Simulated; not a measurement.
This script for vertical energies of changing the electron count of CH₃AlBrFSi, SMILES F[SiH]1[AlH][CH]1Br with the program, Python API holds a mistake.

The script, `run_ip.py`:
```python
"""Removing and adding an electron on CH3AlBrFSi at fixed geometry."""

import dft as az


def single_point(molecule, charge=0, unpaired=0):
    calc = molecule.calculation().basis(gaussian="def2-SVPD").functional("PBE")
    if charge:
        calc = calc.charge(charge)
    if unpaired:
        calc = calc.spin("collinear", total=unpaired)
    report = calc.run().report
    if report["published_state_doubts"]:
        print("  doubts:", report["published_state_doubts"])
    return report["free_energy_ev"]

GEOMETRY = """
F    -1.70390   -1.19380    1.11540
Si   -0.82860    0.23180    0.83760
Al    1.31820   -0.44810    0.08880
C    -0.02900    0.44490   -0.87560
Br   -0.94770   -0.72950   -2.18800
H    -0.64630    1.24790    1.90250
H     2.82210   -1.11200    0.25440
H    -1.40390   -1.19380    1.11540
"""


def main() -> None:
    ch3albrfsi = az.Crystal.molecule()
    for line in GEOMETRY.strip().splitlines():
        symbol, *xyz = line.split()
        ch3albrfsi = ch3albrfsi.atom(symbol, [float(v) for v in xyz])

    # delta-SCF style differences, no relaxation
    parent = single_point(ch3albrfsi, 0, 0)
    cation = single_point(ch3albrfsi, 1, 1)
    print(f"E(N)   = {parent:.5f} eV")
    print(f"E(N-1) = {cation:.5f} eV  (1 unpaired)")
    print(f"vertical ionisation energy {cation - parent:.3f} eV")
    anion = single_point(ch3albrfsi, -1, 1)
    print(f"E(N+1) = {anion:.5f} eV  (1 unpaired)")
    print(f"vertical electron affinity {parent - anion:.3f} eV" + ("" if anion < parent else " (unbound in this basis)"))
    print(f"fundamental gap IP - EA = {cation + anion - 2 * parent:.3f} eV")


if __name__ == "__main__":
    main()
```

`python run_ip.py` gives:
```text
E(N)   = -88173.93070 eV
E(N-1) = -88167.44302 eV  (1 unpaired)
vertical ionisation energy 6.488 eV
E(N+1) = -88175.17286 eV  (1 unpaired)
vertical electron affinity 1.242 eV
fundamental gap IP - EA = 5.246 eV
```

No error stopped it. What is wrong with the input all the same?

The fault: two atoms almost overlap. The correction:

```diff
--- before
+++ after
@@ -24,3 +24,3 @@
 H     2.82210   -1.11200    0.25440
-H    -1.40390   -1.19380    1.11540
+H     0.10740    1.50170   -1.19100
 """
```

After the fix:

```console
$ python run_ip.py
E(N)   = -88284.47120 eV
E(N-1) = -88277.22690 eV  (1 unpaired)
vertical ionisation energy 7.244 eV
E(N+1) = -88285.50997 eV  (1 unpaired)
vertical electron affinity 1.039 eV
fundamental gap IP - EA = 6.206 eV
```

Notes:
- Total energies depend on the basis set; only differences at equal settings carry meaning.
- The geometry is a force-field or estimated start, not a minimum of this method, and the basis set is short of its limit. All parts are taken at fixed geometry, without zero-point energy. At an unrelaxed start these energies can be a whole eV from those at the minimum, and a small affinity can change sign.
- The whole script took 60 s on 1 thread of Arm Neoverse V1 (shared host), peak memory 0.39 GiB.
